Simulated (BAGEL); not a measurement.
# CH6FNSi (SMILES NC(F)[SiH3]), step by step

We compute a single-point energy (HF/def2-SVP), then the energy (NEVPT2(2,2)/def2-SVP), then the energy (CASPT2(2,2)/def2-SVP) of CH6FNSi. 

Program for the calculation: BAGEL 1.2.2.

## 1. The system as given

The species is CH6FNSi (10 atoms), meant as a singlet with charge 0. As SMILES, `NC(F)[SiH3]`. The N1–C2 distance was set to 3.228 Å, away from the relaxed value. At this shape a bond of the SMILES string is far longer than usual.

Bond lengths: C2–F3 1.424 Å, C2–Si4 1.905 Å, N1–H5 1.010 Å, N1–H6 1.011 Å, C2–H7 1.095 Å, Si4–H8 1.488 Å, Si4–H9 1.485 Å, Si4–H10 1.484 Å. Angles: F3–C2–Si4 107.5°, F3–C2–H7 104.9°, Si4–C2–H7 111.0°, C2–Si4–H8 108.0°, C2–Si4–H9 109.4°, C2–Si4–H10 110.0°, H8–Si4–H9 109.6°, H8–Si4–H10 110.0°, H9–Si4–H10 109.9°, H5–N1–H6 110.1°.

## 2. The energy at HF/def2-SVP (density fitting with svp-jkfit) (run 1)

Contents of hf.json:

```json
{ "bagel": [

{
  "title": "molecule",
  "basis": "svp",
  "df_basis": "svp-jkfit",
  "angstrom": false,
  "geometry": [
    { "atom": "N", "xyz": [    -4.20182116,     3.63241833,    -2.44267322 ] },
    { "atom": "C", "xyz": [     0.86077025,     0.90423395,    -0.40685803 ] },
    { "atom": "F", "xyz": [     2.47516328,     0.07407726,    -2.39296019 ] },
    { "atom": "Si", "xyz": [     0.08220309,    -1.96569311,     1.62270782 ] },
    { "atom": "H", "xyz": [    -5.34567238,     2.47212649,    -3.43780299 ] },
    { "atom": "H", "xyz": [    -3.86979628,     5.23358327,    -3.43099998 ] },
    { "atom": "H", "xyz": [     1.98591318,     2.27938765,     0.65271140 ] },
    { "atom": "H", "xyz": [    -1.78068893,    -3.53775628,     0.22223179 ] },
    { "atom": "H", "xyz": [    -1.04142807,    -1.11267074,     4.04854925 ] },
    { "atom": "H", "xyz": [     2.40788903,    -3.45045093,     2.11857196 ] }
  ]
},

{ "title": "hf" },

{ "title": "print", "file": "orbitals.molden", "orbitals": true }

]}
```

Run with:

```console
$ BAGEL_NUM_THREADS=1 BAGEL hf.json > hf.out
```

The program printed:

```text
* using 1 threads per process

  ===============================================================
  ===============================================================

  *** Geometry ***

  { "atom" : "N", "xyz" : [     -4.201821,      3.632418,     -2.442673 ] },
  { "atom" : "C", "xyz" : [      0.860770,      0.904234,     -0.406858 ] },
  { "atom" : "F", "xyz" : [      2.475163,      0.074077,     -2.392960 ] },
[... 6 lines of this table left out ...]
  { "atom" : "H", "xyz" : [      2.407889,     -3.450451,      2.118572 ] },

  Number of auxiliary basis functions:      465

  Since a DF basis is specified, we compute 2- and 3-index integrals:
    o Being stored without compression. Storage requirement is 0.030 GB

  Number of basis functions:       90
  Number of electrons      :       42

    * METHOD: MOLECULE                             0.18

  *** RHF ***

  === Nuclear Repulsion ===
   146.1427907181

      * DIIS with orbital gradients will be used.

  === RHF iteration (svp) ===
      0       -483.17739836          0.02394669           0.06
      1       -482.69807644          0.03553655           0.05
      2       -483.55706389          0.00827216           0.05
[... 20 lines of this table left out ...]
     23       -483.63600472          0.00000000           0.05
    * SCF iteration converged.

    * Permanent dipole moment:
           (   -0.030232,     0.046435,    -0.252038) a.u.

    * METHOD: HF                                   1.44

    * METHOD: PRINT                                0.01

  ===============================================================
```

Run time: 1.8 s. Hardware: 1 thread of Arm Neoverse V2, shared host; peak memory 0.15 GiB.

## 3. The energy at NEVPT2(2,2)/def2-SVP (density fitting with svp-jkfit) (run 2)

Contents of nevpt2.json:

```json
{ "bagel" : [

{
  "title" : "molecule",
  "basis" : "svp",
  "df_basis" : "svp-jkfit",
  "angstrom" : "false",
  "geometry" : [
    { "atom" : "N", "xyz" : [    -4.20182116,     3.63241833,    -2.44267322 ] },
    { "atom" : "C", "xyz" : [     0.86077025,     0.90423395,    -0.40685803 ] },
    { "atom" : "F", "xyz" : [     2.47516328,     0.07407726,    -2.39296019 ] },
    { "atom" : "Si", "xyz" : [     0.08220309,    -1.96569311,     1.62270782 ] },
    { "atom" : "H", "xyz" : [    -5.34567238,     2.47212649,    -3.43780299 ] },
    { "atom" : "H", "xyz" : [    -3.86979628,     5.23358327,    -3.43099998 ] },
    { "atom" : "H", "xyz" : [     1.98591318,     2.27938765,     0.65271140 ] },
    { "atom" : "H", "xyz" : [    -1.78068893,    -3.53775628,     0.22223179 ] },
    { "atom" : "H", "xyz" : [    -1.04142807,    -1.11267074,     4.04854925 ] },
    { "atom" : "H", "xyz" : [     2.40788903,    -3.45045093,     2.11857196 ] }
  ]
},

{
  "title" : "hf"
},

{
  "title" : "nevpt2",
  "nstate" : 1,
  "nact" : 2,
  "nclosed" : 20,
  "active" : [21, 22],
  "maxiter" : 200,
  "natocc" : "true",
  "ncore" : 8
},

{
  "title" : "print",
  "file" : "orbitals.molden",
  "orbitals" : "true"
}

]}
```

Run with:

```console
$ BAGEL_NUM_THREADS=1 BAGEL nevpt2.json > nevpt2.out
```

The program printed:

```text
* using 1 threads per process

  ===============================================================
  ===============================================================

  *** Geometry ***

  { "atom" : "N", "xyz" : [     -4.201821,      3.632418,     -2.442673 ] },
  { "atom" : "C", "xyz" : [      0.860770,      0.904234,     -0.406858 ] },
  { "atom" : "F", "xyz" : [      2.475163,      0.074077,     -2.392960 ] },
[... 6 lines of this table left out ...]
  { "atom" : "H", "xyz" : [      2.407889,     -3.450451,      2.118572 ] },

[... 23 lines left out ...]
    * SCF iteration converged.
[... 1 line left out ...]
    * Permanent dipole moment:
[... 28 lines left out ...]
    * Second-order optimization converged. *
[... 9 lines left out ...]
     * ci vector, state   0, <S^2> = 0.0000
       2.     0.7664954175
       .2    -0.6422497761

  === DF-NEVPT2 calculation ===

    * 3-index integral transformation done
    * assembly done

      NEVPT2 correlation energy:   -0.5500843736      0.19

          (+0)     -0.4526076081
          (+0)'    -0.0146635105
          (+1)     -0.0211614683
          (+1)'    -0.0000000000
          (+2)     -0.0000606795
          (-1)     -0.0614785824
          (-1)'     0.0000000000
          (-2)     -0.0001125248

      NEVPT2 total energy:       -484.3459707731

    * METHOD: NEVPT2                               3.52

    * METHOD: PRINT                                0.01

  ===============================================================
```

It took 5.4 s on 1 thread of Arm Neoverse V2, shared host; peak memory 0.15 GiB.

## 4. The energy at CASPT2(2,2)/def2-SVP (density fitting with svp-jkfit) (run 3)

Contents of calc.json:

```json
{ "bagel": [

{
  "title": "molecule",
  "basis": "svp",
  "df_basis": "svp-jkfit",
  "geometry": [
    { "atom": "N", "xyz": [ -4.20182116,  3.63241833, -2.44267322 ] },
    { "atom": "C", "xyz": [  0.86077025,  0.90423395, -0.40685803 ] },
    { "atom": "F", "xyz": [  2.47516328,  0.07407726, -2.39296019 ] },
    { "atom": "Si", "xyz": [  0.08220309, -1.96569311,  1.62270782 ] },
    { "atom": "H", "xyz": [ -5.34567238,  2.47212649, -3.43780299 ] },
    { "atom": "H", "xyz": [ -3.86979628,  5.23358327, -3.43099998 ] },
    { "atom": "H", "xyz": [  1.98591318,  2.27938765,  0.65271140 ] },
    { "atom": "H", "xyz": [ -1.78068893, -3.53775628,  0.22223179 ] },
    { "atom": "H", "xyz": [ -1.04142807, -1.11267074,  4.04854925 ] },
    { "atom": "H", "xyz": [  2.40788903, -3.45045093,  2.11857196 ] }
  ]
},
{
  "title": "hf"
},
{
  "title": "casscf",
  "nstate": 1,
  "nact": 2,
  "nclosed": 20,
  "active": [21, 22],
  "maxiter": 200,
  "natocc": true
},
{
  "title": "print",
  "file": "orbitals.molden",
  "orbitals": true
},
{
  "title": "smith",
  "method": "caspt2",
  "ms": true,
  "xms": true,
  "sssr": true,
  "shift": 0.2,
  "shift_imag": true,
  "ncore": 8
}

]}
```

Run with:

```console
$ BAGEL_NUM_THREADS=1 BAGEL calc.json > calc.out
```

The program printed:

```text
* using 1 threads per process

  ===============================================================
  ===============================================================

  *** Geometry ***

  { "atom" : "N", "xyz" : [     -4.201821,      3.632418,     -2.442673 ] },
  { "atom" : "C", "xyz" : [      0.860770,      0.904234,     -0.406858 ] },
  { "atom" : "F", "xyz" : [      2.475163,      0.074077,     -2.392960 ] },
[... 6 lines of this table left out ...]
  { "atom" : "H", "xyz" : [      2.407889,     -3.450451,      2.118572 ] },

[... 25 lines left out ...]
    * Permanent dipole moment:
[... 37 lines left out ...]
     * ci vector, state   0, <S^2> = 0.0000
[... 21 lines left out ...]
       #      aibj      arbs      arbi      airj      risj      airs      arst      rist         Etot      error   time
[... 7 lines left out ...]
      ------------------------------------------------------------------------------------------------------------------

    * CASPT2 energy : state  0     -484.3557286699
        w/o shift correction       -484.3531159942
        reference weight              0.8542041276

    * METHOD: SMITH                                0.61

  ===============================================================
```

It took 5.7 s on 1 thread of Arm Neoverse V2, shared host; peak memory 0.21 GiB.

## 5. What came out

```
                                 quantity          value
         run 1, HF/def2-SVP: total energy  -483.63600 Eh
        run 1, HF/def2-SVP: dipole moment         0.66 D
          run 1, HF/def2-SVP: HOMO energy       -7.47 eV
          run 1, HF/def2-SVP: LUMO energy       -1.25 eV
        run 1, HF/def2-SVP: HOMO–LUMO gap        6.22 eV
run 2, NEVPT2(2,2)/def2-SVP: total energy  -484.34597 Eh
run 3, CASPT2(2,2)/def2-SVP: total energy  -484.35573 Eh
```

What this shows: One bond (run 1, HF/def2-SVP) is far stretched, which a spin-restricted single reference describes badly; a broken-symmetry solution may lie lower.
